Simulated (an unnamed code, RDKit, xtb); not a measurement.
# Isomers of C8H20O4W, a sample narrowed down, part 2 of 4

A sample of isomers of C8H20O4W is drawn. Aim: find which of them has the lowest free energy at 298.15 K, then its properties. The sample is small against all isomers, and the most stable one of this formula need not be in it. One structure proposed beforehand is put among the starts (marked given), to see whether the search confirms or beats it.

xtb, the unnamed code and PySCF; isolated molecules.

## Step 5: Refinement at PBE-D3(BJ)/def2-SVP

3 candidates are relaxed at PBE-D3(BJ)/def2-SVP (chosen among the lowest in one piece). The first, c051a:

Edit input.yaml of step 4 so:

```diff
@@ -1 +1,3 @@
+basis:
+  gaussian: {orbitals: def2-SVP}
 crystal:
@@ -36,7 +38,4 @@
     - {symbol: H, position_ang: [-3.969440, -1.534850, -1.884780]}
-basis:
-  gaussian: {orbitals: def2-SVP}
 magnetization: {spin_polarized: true, initial_magnetization: 2}
-hamiltonian: {xc: {name: r2SCAN}, dispersion: d4}
-scf: {lower_state_search: off}
-output: {orbitals: {seedname: orbitals}}
+hamiltonian: {xc: pbe, dispersion: d3bj}
+relax: {f_tol: 0.006}
```

Launch:

```console
dft run input.yaml --threads 8 --pin off --max-ram 13920MiB --events-out events.jsonl --progress --plain --runs-dir runs
```

What it wrote:

```text
Warning: RAYON_NUM_THREADS=8 ignored (pool sized by the plan → 8); use --threads N
The last accepted step is kept in runs//last_step.txt (removed where the run ends without a failure and the disk answers)
Functional definition: PBE
  name "PBE"
  parameter kappa = 0.804
  parameter beta = 0.06672455060314922
  exchange = pbe_x(kappa = kappa, mu = beta*pi^2/3)
  correlation = pbe_c(beta = beta)
3303 factors; their error is unknown
mean field evaluation 1: about -18570.1644 eV, gradient 8.8e1 eV
mean field evaluation 2: about -18334.8650 eV, gradient 2.2e2 eV
mean field evaluation 4: about -18605.7574 eV, gradient 7.1e0 eV
mean field evaluation 8: about -18605.9958 eV, gradient 5.1e-1 eV
mean field evaluation 16: about -18605.8455 eV, gradient 4.9e-2 eV
mean field -18605.84547780 eV, -683.7522098140 hartree, gradient 3.8e-5 eV, S^2 2.009020; 1 other end points of the search recorded, 0 dependent functions left out
the calculation of the forces begins
reference -18605.84554735 eV, -683.7522123702 hartree; 58, 56 occupied and 242, 244 virtual orbitals, 3303 factors
relax step   1: F+E_penalty+E_count = -18606.73291840 eV  Δ(F+E_penalty+E_count) = +0.000e0 eV  max|allowed force component| = 2.735e0 eV/Å  Δτ_max = 0.0000 Å  (57 SCF iters, accepted)
[... from here on, the SCF cycles and remarks between the steps are left out ...]
relax step   2: F+E_penalty+E_count = -18607.36273875 eV  Δ(F+E_penalty+E_count) = -6.298e-1 eV  max|allowed force component| = 5.276e-1 eV/Å  Δτ_max = 0.1933 Å  (42 SCF iters, accepted)
relax step   3: F+E_penalty+E_count = -18607.47892336 eV  Δ(F+E_penalty+E_count) = -1.162e-1 eV  max|allowed force component| = 2.834e-1 eV/Å  Δτ_max = 0.1941 Å  (45 SCF iters, accepted)
relax step   4: F+E_penalty+E_count = -18607.50786840 eV  Δ(F+E_penalty+E_count) = -2.895e-2 eV  max|allowed force component| = 4.197e-1 eV/Å  Δτ_max = 0.2000 Å  (45 SCF iters, accepted)
relax step   5: F+E_penalty+E_count = -18607.55658131 eV  Δ(F+E_penalty+E_count) = -4.871e-2 eV  max|allowed force component| = 1.306e-1 eV/Å  Δτ_max = 0.1407 Å  (45 SCF iters, accepted)
relax step   6: F+E_penalty+E_count = -18607.58638312 eV  Δ(F+E_penalty+E_count) = -2.980e-2 eV  max|allowed force component| = 1.716e-1 eV/Å  Δτ_max = 0.1950 Å  (45 SCF iters, accepted)
relax step   7: F+E_penalty+E_count = -18607.61370321 eV  Δ(F+E_penalty+E_count) = -2.732e-2 eV  max|allowed force component| = 2.607e-1 eV/Å  Δτ_max = 0.1953 Å  (44 SCF iters, accepted)
relax step   8: F+E_penalty+E_count = -18607.63928054 eV  Δ(F+E_penalty+E_count) = -2.558e-2 eV  max|allowed force component| = 2.465e-1 eV/Å  Δτ_max = 0.1951 Å  (40 SCF iters, accepted)
relax step   9: F+E_penalty+E_count = -18607.66516923 eV  Δ(F+E_penalty+E_count) = -2.589e-2 eV  max|allowed force component| = 2.720e-1 eV/Å  Δτ_max = 0.1903 Å  (38 SCF iters, accepted)
relax step  10: F+E_penalty+E_count = -18607.68927812 eV  Δ(F+E_penalty+E_count) = -2.411e-2 eV  max|allowed force component| = 2.175e-1 eV/Å  Δτ_max = 0.1927 Å  (39 SCF iters, accepted)
relax step  11: F+E_penalty+E_count = -18607.71194362 eV  Δ(F+E_penalty+E_count) = -2.267e-2 eV  max|allowed force component| = 3.437e-1 eV/Å  Δτ_max = 0.1954 Å  (38 SCF iters, accepted)
relax step  12: F+E_penalty+E_count = -18607.72831665 eV  Δ(F+E_penalty+E_count) = -1.637e-2 eV  max|allowed force component| = 2.969e-1 eV/Å  Δτ_max = 0.1952 Å  (37 SCF iters, accepted)
relax step  13: F+E_penalty+E_count = -18607.74293880 eV  Δ(F+E_penalty+E_count) = -1.462e-2 eV  max|allowed force component| = 2.698e-1 eV/Å  Δτ_max = 0.1007 Å  (38 SCF iters, accepted)
relax step  14: F+E_penalty+E_count = -18607.76624152 eV  Δ(F+E_penalty+E_count) = -2.330e-2 eV  max|allowed force component| = 1.512e-1 eV/Å  Δτ_max = 0.1946 Å  (40 SCF iters, accepted)
relax step  15: F+E_penalty+E_count = -18607.77970045 eV  Δ(F+E_penalty+E_count) = -1.346e-2 eV  max|allowed force component| = 1.576e-1 eV/Å  Δτ_max = 0.1951 Å  (40 SCF iters, accepted)
relax step  16: F+E_penalty+E_count = -18607.78848128 eV  Δ(F+E_penalty+E_count) = -8.781e-3 eV  max|allowed force component| = 1.750e-1 eV/Å  Δτ_max = 0.1797 Å  (37 SCF iters, accepted)
relax step  17: F+E_penalty+E_count = -18607.79762877 eV  Δ(F+E_penalty+E_count) = -9.147e-3 eV  max|allowed force component| = 1.425e-1 eV/Å  Δτ_max = 0.0847 Å  (38 SCF iters, accepted)
relax step  18: F+E_penalty+E_count = -18607.81023276 eV  Δ(F+E_penalty+E_count) = -1.260e-2 eV  max|allowed force component| = 1.375e-1 eV/Å  Δτ_max = 0.1832 Å  (42 SCF iters, accepted)
relax step  19: F+E_penalty+E_count = -18607.81726416 eV  Δ(F+E_penalty+E_count) = -7.031e-3 eV  max|allowed force component| = 1.221e-1 eV/Å  Δτ_max = 0.1284 Å  (37 SCF iters, accepted)
relax step  20: F+E_penalty+E_count = -18607.82276679 eV  Δ(F+E_penalty+E_count) = -5.503e-3 eV  max|allowed force component| = 1.094e-1 eV/Å  Δτ_max = 0.0860 Å  (36 SCF iters, accepted)
relax step  21: F+E_penalty+E_count = -18607.82836502 eV  Δ(F+E_penalty+E_count) = -5.598e-3 eV  max|allowed force component| = 1.044e-1 eV/Å  Δτ_max = 0.1065 Å  (36 SCF iters, accepted)
relax step  22: F+E_penalty+E_count = -18607.83207051 eV  Δ(F+E_penalty+E_count) = -3.705e-3 eV  max|allowed force component| = 6.848e-2 eV/Å  Δτ_max = 0.0997 Å  (37 SCF iters, accepted)
relax step  23: F+E_penalty+E_count = -18607.83460569 eV  Δ(F+E_penalty+E_count) = -2.535e-3 eV  max|allowed force component| = 5.513e-2 eV/Å  Δτ_max = 0.0848 Å  (36 SCF iters, accepted)
relax step  24: F+E_penalty+E_count = -18607.83695823 eV  Δ(F+E_penalty+E_count) = -2.353e-3 eV  max|allowed force component| = 5.671e-2 eV/Å  Δτ_max = 0.0827 Å  (37 SCF iters, accepted)
relax step  25: F+E_penalty+E_count = -18607.83426375 eV  Δ(F+E_penalty+E_count) = +2.694e-3 eV  max|allowed force component| = 2.471e-1 eV/Å  Δτ_max = 0.1506 Å  (38 SCF iters, rejected (line search))
relax step  26: F+E_penalty+E_count = -18607.83852739 eV  Δ(F+E_penalty+E_count) = -1.569e-3 eV  max|allowed force component| = 2.425e-2 eV/Å  Δτ_max = 0.0734 Å  (37 SCF iters, accepted)
relax step  27: F+E_penalty+E_count = -18607.83952278 eV  Δ(F+E_penalty+E_count) = -9.954e-4 eV  max|allowed force component| = 6.666e-2 eV/Å  Δτ_max = 0.0982 Å  (38 SCF iters, accepted)
relax step  28: F+E_penalty+E_count = -18607.84015589 eV  Δ(F+E_penalty+E_count) = -6.331e-4 eV  max|allowed force component| = 4.988e-2 eV/Å  Δτ_max = 0.0265 Å  (36 SCF iters, accepted)
relax step  29: F+E_penalty+E_count = -18607.84092906 eV  Δ(F+E_penalty+E_count) = -7.732e-4 eV  max|allowed force component| = 2.404e-2 eV/Å  Δτ_max = 0.0602 Å  (36 SCF iters, accepted)
relax step  30: F+E_penalty+E_count = -18607.84142130 eV  Δ(F+E_penalty+E_count) = -4.922e-4 eV  max|allowed force component| = 3.531e-2 eV/Å  Δτ_max = 0.0900 Å  (36 SCF iters, accepted)
relax step  31: F+E_penalty+E_count = -18607.84160944 eV  Δ(F+E_penalty+E_count) = -1.881e-4 eV  max|allowed force component| = 2.737e-2 eV/Å  Δτ_max = 0.0176 Å  (37 SCF iters, accepted)
relax step  32: F+E_penalty+E_count = -18607.84187284 eV  Δ(F+E_penalty+E_count) = -2.634e-4 eV  max|allowed force component| = 1.021e-2 eV/Å  Δτ_max = 0.0445 Å  (36 SCF iters, accepted)
relax step  33: F+E_penalty+E_count = -18607.84197930 eV  Δ(F+E_penalty+E_count) = -1.065e-4 eV  max|allowed force component| = 2.372e-2 eV/Å  Δτ_max = 0.0664 Å  (35 SCF iters, accepted)
relax step  34: F+E_penalty+E_count = -18607.84183189 eV  Δ(F+E_penalty+E_count) = +1.474e-4 eV  max|allowed force component| = 7.969e-2 eV/Å  Δτ_max = 0.0162 Å  (37 SCF iters, rejected (line search))
relax step  35: F+E_penalty+E_count = -18607.84208999 eV  Δ(F+E_penalty+E_count) = -1.107e-4 eV  max|allowed force component| = 5.908e-3 eV/Å  Δτ_max = 0.0078 Å  (31 SCF iters, accepted)
relax step  36: F+E_penalty+E_count = -18607.84213171 eV  Δ(F+E_penalty+E_count) = -4.172e-5 eV  max|allowed force component| = 8.353e-3 eV/Å  Δτ_max = 0.0250 Å  (36 SCF iters, accepted)
relax step  37: F+E_penalty+E_count = -18607.84217487 eV  Δ(F+E_penalty+E_count) = -4.315e-5 eV  max|allowed force component| = 9.744e-3 eV/Å  Δτ_max = 0.0301 Å  (37 SCF iters, accepted)
relax step  38: F+E_penalty+E_count = -18607.84221717 eV  Δ(F+E_penalty+E_count) = -4.230e-5 eV  max|allowed force component| = 1.024e-2 eV/Å  Δτ_max = 0.0181 Å  (36 SCF iters, accepted)
relax step  39: F+E_penalty+E_count = -18607.84229695 eV  Δ(F+E_penalty+E_count) = -7.978e-5 eV  max|allowed force component| = 2.250e-2 eV/Å  Δτ_max = 0.0435 Å  (36 SCF iters, accepted)
relax step  40: F+E_penalty+E_count = -18607.84234833 eV  Δ(F+E_penalty+E_count) = -5.137e-5 eV  max|allowed force component| = 1.868e-2 eV/Å  Δτ_max = 0.0080 Å  (30 SCF iters, accepted)
relax step  41: F+E_penalty+E_count = -18607.84258262 eV  Δ(F+E_penalty+E_count) = -2.343e-4 eV  max|allowed force component| = 1.670e-2 eV/Å  Δτ_max = 0.0578 Å  (36 SCF iters, accepted)
relax step  42: F+E_penalty+E_count = -18607.84254144 eV  Δ(F+E_penalty+E_count) = +4.118e-5 eV  max|allowed force component| = 5.555e-2 eV/Å  Δτ_max = 0.0752 Å  (36 SCF iters, rejected (line search))
relax step  43: F+E_penalty+E_count = -18607.84273291 eV  Δ(F+E_penalty+E_count) = -1.503e-4 eV  max|allowed force component| = 1.323e-2 eV/Å  Δτ_max = 0.0364 Å  (36 SCF iters, accepted)
relax step  44: F+E_penalty+E_count = -18607.84273145 eV  Δ(F+E_penalty+E_count) = +1.462e-6 eV  max|allowed force component| = 4.474e-2 eV/Å  Δτ_max = 0.0806 Å  (36 SCF iters, rejected (line search))
relax step  45: F+E_penalty+E_count = -18607.84289199 eV  Δ(F+E_penalty+E_count) = -1.591e-4 eV  max|allowed force component| = 1.747e-2 eV/Å  Δτ_max = 0.0389 Å  (36 SCF iters, accepted)
relax step  46: F+E_penalty+E_count = -18607.84306572 eV  Δ(F+E_penalty+E_count) = -1.737e-4 eV  max|allowed force component| = 1.268e-2 eV/Å  Δτ_max = 0.0490 Å  (36 SCF iters, accepted)
relax step  47: F+E_penalty+E_count = -18607.84306765 eV  Δ(F+E_penalty+E_count) = -1.926e-6 eV  max|allowed force component| = 3.452e-2 eV/Å  Δτ_max = 0.0603 Å  (35 SCF iters, accepted)
relax step  48: F+E_penalty+E_count = -18607.84321112 eV  Δ(F+E_penalty+E_count) = -1.435e-4 eV  max|allowed force component| = 2.153e-2 eV/Å  Δτ_max = 0.0105 Å  (37 SCF iters, accepted)
relax step  49: F+E_penalty+E_count = -18607.84332375 eV  Δ(F+E_penalty+E_count) = -1.126e-4 eV  max|allowed force component| = 1.409e-2 eV/Å  Δτ_max = 0.0123 Å  (37 SCF iters, accepted)
relax step  50: F+E_penalty+E_count = -18607.84350306 eV  Δ(F+E_penalty+E_count) = -1.793e-4 eV  max|allowed force component| = 7.913e-3 eV/Å  Δτ_max = 0.0453 Å  (36 SCF iters, accepted)
relax step  51: F+E_penalty+E_count = -18607.83975268 eV  Δ(F+E_penalty+E_count) = +3.750e-3 eV  max|allowed force component| = 2.012e-1 eV/Å  Δτ_max = 0.1953 Å  (37 SCF iters, rejected (line search))
relax step  52: F+E_penalty+E_count = -18607.84369164 eV  Δ(F+E_penalty+E_count) = -1.886e-4 eV  max|allowed force component| = 9.689e-3 eV/Å  Δτ_max = 0.0517 Å  (36 SCF iters, accepted)
relax step  53: F+E_penalty+E_count = -18607.84343040 eV  Δ(F+E_penalty+E_count) = +2.612e-4 eV  max|allowed force component| = 7.121e-2 eV/Å  Δτ_max = 0.0990 Å  (36 SCF iters, rejected (line search))
relax step  54: F+E_penalty+E_count = -18607.84381497 eV  Δ(F+E_penalty+E_count) = -1.233e-4 eV  max|allowed force component| = 6.775e-3 eV/Å  Δτ_max = 0.0377 Å  (36 SCF iters, accepted)
relax step  55: F+E_penalty+E_count = -18607.84392070 eV  Δ(F+E_penalty+E_count) = -1.057e-4 eV  max|allowed force component| = 2.142e-2 eV/Å  Δτ_max = 0.0477 Å  (36 SCF iters, accepted)
relax step  56: F+E_penalty+E_count = -18607.84397523 eV  Δ(F+E_penalty+E_count) = -5.452e-5 eV  max|allowed force component| = 2.536e-2 eV/Å  Δτ_max = 0.0278 Å  (36 SCF iters, accepted)
relax step  57: F+E_penalty+E_count = -18607.84404800 eV  Δ(F+E_penalty+E_count) = -7.277e-5 eV  max|allowed force component| = 2.399e-2 eV/Å  Δτ_max = 0.0216 Å  (37 SCF iters, accepted)
relax step  58: F+E_penalty+E_count = -18607.84421168 eV  Δ(F+E_penalty+E_count) = -1.637e-4 eV  max|allowed force component| = 3.110e-2 eV/Å  Δτ_max = 0.0604 Å  (36 SCF iters, accepted)
relax step  59: F+E_penalty+E_count = -18607.84431581 eV  Δ(F+E_penalty+E_count) = -1.041e-4 eV  max|allowed force component| = 3.636e-2 eV/Å  Δτ_max = 0.0230 Å  (37 SCF iters, accepted)
relax step  60: F+E_penalty+E_count = -18607.84453037 eV  Δ(F+E_penalty+E_count) = -2.146e-4 eV  max|allowed force component| = 4.688e-2 eV/Å  Δτ_max = 0.0636 Å  (36 SCF iters, accepted)
relax step  61: F+E_penalty+E_count = -18607.84466313 eV  Δ(F+E_penalty+E_count) = -1.328e-4 eV  max|allowed force component| = 4.501e-2 eV/Å  Δτ_max = 0.0256 Å  (37 SCF iters, accepted)
relax step  62: F+E_penalty+E_count = -18607.84495425 eV  Δ(F+E_penalty+E_count) = -2.911e-4 eV  max|allowed force component| = 4.348e-2 eV/Å  Δτ_max = 0.0551 Å  (36 SCF iters, accepted)
relax step  63: F+E_penalty+E_count = -18607.84516542 eV  Δ(F+E_penalty+E_count) = -2.112e-4 eV  max|allowed force component| = 5.262e-2 eV/Å  Δτ_max = 0.0695 Å  (36 SCF iters, accepted)
relax step  64: F+E_penalty+E_count = -18607.84538563 eV  Δ(F+E_penalty+E_count) = -2.202e-4 eV  max|allowed force component| = 4.592e-2 eV/Å  Δτ_max = 0.0172 Å  (37 SCF iters, accepted)
relax step  65: F+E_penalty+E_count = -18607.84599031 eV  Δ(F+E_penalty+E_count) = -6.047e-4 eV  max|allowed force component| = 3.001e-2 eV/Å  Δτ_max = 0.0732 Å  (36 SCF iters, accepted)
relax step  66: F+E_penalty+E_count = -18607.84506036 eV  Δ(F+E_penalty+E_count) = +9.299e-4 eV  max|allowed force component| = 1.343e-1 eV/Å  Δτ_max = 0.1710 Å  (37 SCF iters, rejected (line search))
relax step  67: F+E_penalty+E_count = -18607.84653853 eV  Δ(F+E_penalty+E_count) = -5.482e-4 eV  max|allowed force component| = 6.475e-2 eV/Å  Δτ_max = 0.0831 Å  (36 SCF iters, accepted)
relax step  68: F+E_penalty+E_count = -18607.84714049 eV  Δ(F+E_penalty+E_count) = -6.020e-4 eV  max|allowed force component| = 5.292e-2 eV/Å  Δτ_max = 0.0983 Å  (36 SCF iters, accepted)
relax step  69: F+E_penalty+E_count = -18607.84756638 eV  Δ(F+E_penalty+E_count) = -4.259e-4 eV  max|allowed force component| = 5.980e-2 eV/Å  Δτ_max = 0.0652 Å  (36 SCF iters, accepted)
relax step  70: F+E_penalty+E_count = -18607.84812740 eV  Δ(F+E_penalty+E_count) = -5.610e-4 eV  max|allowed force component| = 4.618e-2 eV/Å  Δτ_max = 0.0580 Å  (36 SCF iters, accepted)
relax step  71: F+E_penalty+E_count = -18607.84869998 eV  Δ(F+E_penalty+E_count) = -5.726e-4 eV  max|allowed force component| = 4.833e-2 eV/Å  Δτ_max = 0.0928 Å  (35 SCF iters, accepted)
relax step  72: F+E_penalty+E_count = -18607.84912790 eV  Δ(F+E_penalty+E_count) = -4.279e-4 eV  max|allowed force component| = 4.181e-2 eV/Å  Δτ_max = 0.0346 Å  (36 SCF iters, accepted)
relax step  73: F+E_penalty+E_count = -18607.84973946 eV  Δ(F+E_penalty+E_count) = -6.116e-4 eV  max|allowed force component| = 4.156e-2 eV/Å  Δτ_max = 0.0793 Å  (35 SCF iters, accepted)
relax step  74: F+E_penalty+E_count = -18607.85018338 eV  Δ(F+E_penalty+E_count) = -4.439e-4 eV  max|allowed force component| = 3.184e-2 eV/Å  Δτ_max = 0.0654 Å  (36 SCF iters, accepted)
relax step  75: F+E_penalty+E_count = -18607.84622385 eV  Δ(F+E_penalty+E_count) = +3.960e-3 eV  max|allowed force component| = 2.942e-1 eV/Å  Δτ_max = 0.0236 Å  (37 SCF iters, rejected (line search))
relax step  76: F+E_penalty+E_count = -18607.85040457 eV  Δ(F+E_penalty+E_count) = -2.212e-4 eV  max|allowed force component| = 7.337e-3 eV/Å  Δτ_max = 0.0118 Å  (31 SCF iters, accepted)
relax step  77: F+E_penalty+E_count = -18607.85068072 eV  Δ(F+E_penalty+E_count) = -2.762e-4 eV  max|allowed force component| = 1.419e-2 eV/Å  Δτ_max = 0.0591 Å  (35 SCF iters, accepted)
relax step  78: F+E_penalty+E_count = -18607.85072436 eV  Δ(F+E_penalty+E_count) = -4.364e-5 eV  max|allowed force component| = 4.560e-2 eV/Å  Δτ_max = 0.0834 Å  (35 SCF iters, accepted)
relax step  79: F+E_penalty+E_count = -18607.85096868 eV  Δ(F+E_penalty+E_count) = -2.443e-4 eV  max|allowed force component| = 1.257e-2 eV/Å  Δτ_max = 0.0066 Å  (29 SCF iters, accepted)
relax step  80: F+E_penalty+E_count = -18607.85096407 eV  Δ(F+E_penalty+E_count) = +4.614e-6 eV  max|allowed force component| = 1.221e-2 eV/Å  Δτ_max = 0.0024 Å  (32 SCF iters, rejected (line search))
relax step  81: F+E_penalty+E_count = -18607.85100536 eV  Δ(F+E_penalty+E_count) = -3.668e-5 eV  max|allowed force component| = 2.488e-3 eV/Å  Δτ_max = 0.0012 Å  (29 SCF iters, accepted)
relax step  82: F+E_penalty+E_count = -18607.85107551 eV  Δ(F+E_penalty+E_count) = -7.016e-5 eV  max|allowed force component| = 3.066e-3 eV/Å  Δτ_max = 0.0236 Å  (37 SCF iters, accepted)
relax step  83: F+E_penalty+E_count = -18607.85063026 eV  Δ(F+E_penalty+E_count) = +4.453e-4 eV  max|allowed force component| = 6.865e-2 eV/Å  Δτ_max = 0.1209 Å  (35 SCF iters, rejected (line search))
relax step  84: F+E_penalty+E_count = -18607.85117306 eV  Δ(F+E_penalty+E_count) = -9.755e-5 eV  max|allowed force component| = 1.609e-2 eV/Å  Δτ_max = 0.0591 Å  (36 SCF iters, accepted)
relax step  85: F+E_penalty+E_count = -18607.85120120 eV  Δ(F+E_penalty+E_count) = -2.814e-5 eV  max|allowed force component| = 1.028e-2 eV/Å  Δτ_max = 0.0096 Å  (29 SCF iters, accepted)
relax step  86: F+E_penalty+E_count = -18607.85123806 eV  Δ(F+E_penalty+E_count) = -3.686e-5 eV  max|allowed force component| = 4.929e-3 eV/Å  Δτ_max = 0.0203 Å  (37 SCF iters, accepted)
3303 factors; their error is unknown
mean field evaluation 640: about -18606.9892 eV, gradient 2.1e-5 eV
mean field -18606.98922577 eV, -683.7942417768 hartree, gradient 2.1e-5 eV, S^2 2.007054; 2 other end points of the search recorded, 0 dependent functions left out
the calculation of the forces begins
reference -18606.98929513 eV, -683.7942443257 hartree; 58, 56 occupied and 242, 244 virtual orbitals, 3303 factors
Total energy: -18607.85130742 eV, -683.8259226929 hartree
Atom 0 at    -0.785286     2.144266     1.148515 Å, force     0.000177     0.000264     0.000115 eV/Å
Atom 1 at     0.172037     2.136189     2.335540 Å, force    -0.000020     0.000178    -0.000187 eV/Å
Atom 2 at     1.369847     1.524167    -2.443716 Å, force     0.000479     0.001310    -0.002336 eV/Å
Atom 3 at     2.078857     0.306434    -3.028687 Å, force     0.000857    -0.001638    -0.001690 eV/Å
Atom 4 at     2.162631    -2.076757     1.223655 Å, force     0.000207     0.000577    -0.000995 eV/Å
Atom 5 at     1.460025    -1.801263     2.545992 Å, force    -0.000218    -0.000082     0.000376 eV/Å
Atom 6 at    -2.785194    -1.333144    -0.276800 Å, force    -0.000015     0.000462     0.000347 eV/Å
Atom 7 at    -3.703354    -0.783193    -1.359354 Å, force    -0.000191     0.000309    -0.000092 eV/Å
Atom 8 at    -1.068652     0.838215     0.668022 Å, force    -0.000755    -0.000090    -0.000239 eV/Å
Atom 9 at     0.829465     1.317751    -1.146144 Å, force    -0.001941    -0.001088     0.004929 eV/Å
Atom 10 at     1.506952    -1.482864     0.117930 Å, force    -0.000483    -0.000524     0.001198 eV/Å
Atom 11 at    -1.437400    -1.387731    -0.733064 Å, force     0.000192    -0.000731    -0.000068 eV/Å
Atom 12 at     0.111810    -0.309684    -0.366267 Å, force     0.001781     0.000543    -0.001624 eV/Å
Atom 13 at    -1.759471     2.591914     1.449233 Å, force     0.000035     0.000019     0.000092 eV/Å
Atom 14 at    -0.361510     2.762692     0.325064 Å, force    -0.000066     0.000135     0.000051 eV/Å
Atom 15 at     0.324479     3.163257     2.726166 Å, force     0.000037     0.000107    -0.000085 eV/Å
Atom 16 at     1.163997     1.738441     2.034647 Å, force    -0.000056    -0.000047    -0.000127 eV/Å
Atom 17 at    -0.221568     1.504444     3.158130 Å, force    -0.000014     0.000138     0.000005 eV/Å
Atom 18 at     2.083727     2.375862    -2.368030 Å, force    -0.000397    -0.001728    -0.000511 eV/Å
Atom 19 at     0.553131     1.854479    -3.128052 Å, force     0.001372    -0.001466    -0.000217 eV/Å
Atom 20 at     2.503826     0.544595    -4.025506 Å, force     0.000067     0.000409    -0.000135 eV/Å
Atom 21 at     1.377517    -0.545819    -3.162372 Å, force     0.000623     0.002264     0.001150 eV/Å
Atom 22 at     2.906201    -0.029483    -2.370783 Å, force    -0.001767     0.001223    -0.000364 eV/Å
Atom 23 at     3.209495    -1.697564     1.251772 Å, force    -0.000158    -0.000125     0.000271 eV/Å
Atom 24 at     2.216873    -3.172265     1.033450 Å, force     0.000166     0.000231     0.000029 eV/Å
Atom 25 at     2.001838    -2.293263     3.379079 Å, force    -0.000187    -0.000160     0.000009 eV/Å
Atom 26 at     0.420700    -2.188809     2.530851 Å, force     0.000336    -0.000123    -0.000172 eV/Å
Atom 27 at     1.416522    -0.713236     2.755582 Å, force    -0.000002    -0.000324     0.000037 eV/Å
Atom 28 at    -2.845229    -0.701133     0.637345 Å, force    -0.000312    -0.000236    -0.000170 eV/Å
Atom 29 at    -3.084883    -2.370093    -0.002306 Å, force     0.000090     0.000114    -0.000205 eV/Å
Atom 30 at    -4.759174    -0.787541    -1.018429 Å, force     0.000050     0.000054     0.000036 eV/Å
Atom 31 at    -3.633270    -1.390291    -2.284621 Å, force     0.000044     0.000141     0.000252 eV/Å
Atom 32 at    -3.424957     0.261439    -1.606843 Å, force     0.000070    -0.000113     0.000320 eV/Å
Dipole moment:     0.292583    -0.021214     0.152875 e Å
```

Wall time 8.8 min (8 threads of Intel Xeon Platinum 8488C (Sapphire Rapids), shared host); peak memory 0.88 GiB.

Energy change by step (eV): 0.0000, -0.6298, -0.7460, -0.7749, -0.8237, -0.8535, -0.8808, -0.9064, -0.9323, -0.9564, -0.9790, -0.9954, -1.0100, -1.0333, -1.0468, -1.0556, -1.0647, -1.0773, -1.0843, -1.0898, -1.0954, -1.0992, -1.1017, -1.1040, -1.1013, -1.1056, -1.1066, -1.1072, -1.1080, -1.1085.

After the run. Some bond lengths: C1–C2 1.525 Å, C3–C4 1.526 Å, C5–C6 1.523 Å, C7–C8 1.522 Å, C1–O9 1.420 Å, C3–O10 1.421 Å, C5–O11 1.416 Å, C7–O12 1.424 Å, O9–W13 1.944 Å, O10–W13 1.942 Å, O11–W13 1.886 Å, O12–W13 1.923 Å, C1–H14 1.113 Å, C1–H15 1.114 Å, C2–H16 1.109 Å, C2–H17 1.110 Å. Some angles: C2–C1–O9 112.6°, C4–C3–O10 114.3°, C6–C5–O11 112.9°, C8–C7–O12 110.9°, C1–O9–W13 127.0°, C3–O10–W13 129.0°, C5–O11–W13 143.5°, C7–O12–W13 132.8°, O9–W13–O10 86.7°, O9–W13–O11 132.8°.

(Part 2 of 4 ends here.)
